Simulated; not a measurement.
Working through a scan of ordered alloys across composition of SnSe-SnTe mixtures

Computed with an electronic-structure code, Python API.

Notebook, run cell by cell (the value of a cell's last expression is shown):

```python
from collections import Counter

import dft as az
import numpy as np
```

```python
TOLERANCE = 1e-10
XC = 'PBEsol'
ECUT = 450
KSPACING = 0.3
FILLING = 'gaussian'
SIGMA = 0.01


def rocksalt(first, second, a):
    return (
        az.Lattice.fcc(a)
        .space_group(225)
        .atom(first, (0, 0, 0))
        .atom(second, (0.5, 0.5, 0.5))
        .primitive()
    )
```

```python
A_FIRST, A_LAST = 6.02, 6.3
```

```python
def solve(name, crystal):
    calc = (
        crystal.calculation()
        .scf(tolerance=TOLERANCE)
        .functional(XC)
        .basis(ECUT)
        .kpoints(spacing=KSPACING)
        .occupations(FILLING, width=SIGMA)
        .band_table()
    )
    calc = calc.relax(force_tolerance=0.02, fix_cell=['shape'])
    return calc.run(threads=1)


def volume_per_atom(outcome):
    return abs(np.linalg.det(outcome.lattice.cell_ang)) / len(outcome.lattice.sites)
```

```python
def counts(outcome):
    return Counter(site.symbol for site in outcome.lattice.sites)
```

```python
def gap_ev(outcome):
    # nan where the run reports no band edges: a metal, overlapping bands, or a gap that is small against the smearing
    edges = outcome.report.get('band_edges_ev')
    return edges[1] - edges[0] if edges else float('nan')
```

```python
phases = {}
for k in range(4 + 1):
    a = A_FIRST + (A_LAST - A_FIRST) * k / 4
    cell = rocksalt('Sn', 'Se', a).conventional().resolved()
    sites = [site.position for site in cell.sites if site.symbol == 'Se']
    for position in sites[:k]:
        cell = cell.substitution('Te', at=position, replaces='Se')
    phases[f'Se{4 - k}Te{k}'] = cell.resolved()

done = {}
for name, crystal in phases.items():
    done[name] = solve(name, crystal)
    print(f'{name}: {done[name].report["energy_sigma0_ev"]:.4f} eV, {len(done[name].lattice.sites)} atoms')
```

    Se4Te0: -45499.3914 eV, 8 atoms
    Se3Te1: -46976.1910 eV, 8 atoms
    Se2Te2: -48453.1359 eV, 8 atoms
    Se1Te3: -49930.2136 eV, 8 atoms
    Se0Te4: -51407.3989 eV, 8 atoms

```python
# x is the share of the second element on the mixed sites; both end members stand on this same lattice
x = {name: counts(o)['Te'] / (counts(o)['Se'] + counts(o)['Te']) for name, o in done.items()}
first, last = min(x, key=x.get), max(x, key=x.get)
energy = {name: o.report['energy_sigma0_ev'] / len(o.lattice.sites) for name, o in done.items()}
volume = {name: volume_per_atom(o) for name, o in done.items()}
rows = []
for name in sorted(done, key=x.get):
    line = lambda table: (1 - x[name]) * table[first] + x[name] * table[last]
    rows.append((name, x[name], 1000 * (energy[name] - line(energy)), volume[name], 100 * (volume[name] / line(volume) - 1), gap_ev(done[name])))
print('| cell | x(Te) | E_mix (meV/atom) | V (A^3/atom) | excess V (%) | gap (eV) |')
print('| --- | --- | --- | --- | --- | --- |')
for row in rows:
    print(f'| {row[0]} | {row[1]:.3f} | {row[2]:+.1f} | {row[3]:.3f} | {row[4]:+.2f} | {row[5]:.2f} |')
xs, gaps = np.array([row[1] for row in rows]), np.array([row[5] for row in rows])
bow = xs * (1 - xs)
if np.isfinite(gaps).all():
    print('bowing parameter of these cells', round(float(bow @ ((1 - xs) * gaps[0] + xs * gaps[-1] - gaps) / (bow @ bow)), 2), 'eV')
```

    | cell | x(Te) | E_mix (meV/atom) | V (A^3/atom) | excess V (%) | gap (eV) |
    | --- | --- | --- | --- | --- | --- |
    | Se4Te0 | 0.000 | +0.0 | 26.184 | +0.00 | 0.75 |
    | Se3Te1 | 0.250 | +25.3 | 27.432 | +0.23 | nan |
    | Se2Te2 | 0.500 | +32.4 | 28.650 | +0.33 | nan |
    | Se1Te3 | 0.750 | +22.9 | 29.810 | +0.24 | 0.09 |
    | Se0Te4 | 1.000 | +0.0 | 30.925 | +0.00 | 0.17 |

Total energies depend on the potentials; only differences at equal settings carry meaning. Atoms and volume are relaxed with the cell's shape held, which in cells of lower than cubic symmetry can hide stresses and shift volumes. Semilocal functionals can close the gap of narrow semiconductors, so an overlap this small needn't be real. Gaps and levels are Kohn-Sham values on a finite set of k-points, without spin-orbit coupling. These are small ordered cells, with both end members on the same lattice, which need not be their own; they aren't random solutions. Differences under about 40 meV an atom lie within the error of mesh and functional. The cells are prototypes set up for this calculation and needn't exist. The whole script took 5.2 min on 1 thread of Arm Neoverse V2, on a shared host, peak memory 0.72 GiB.
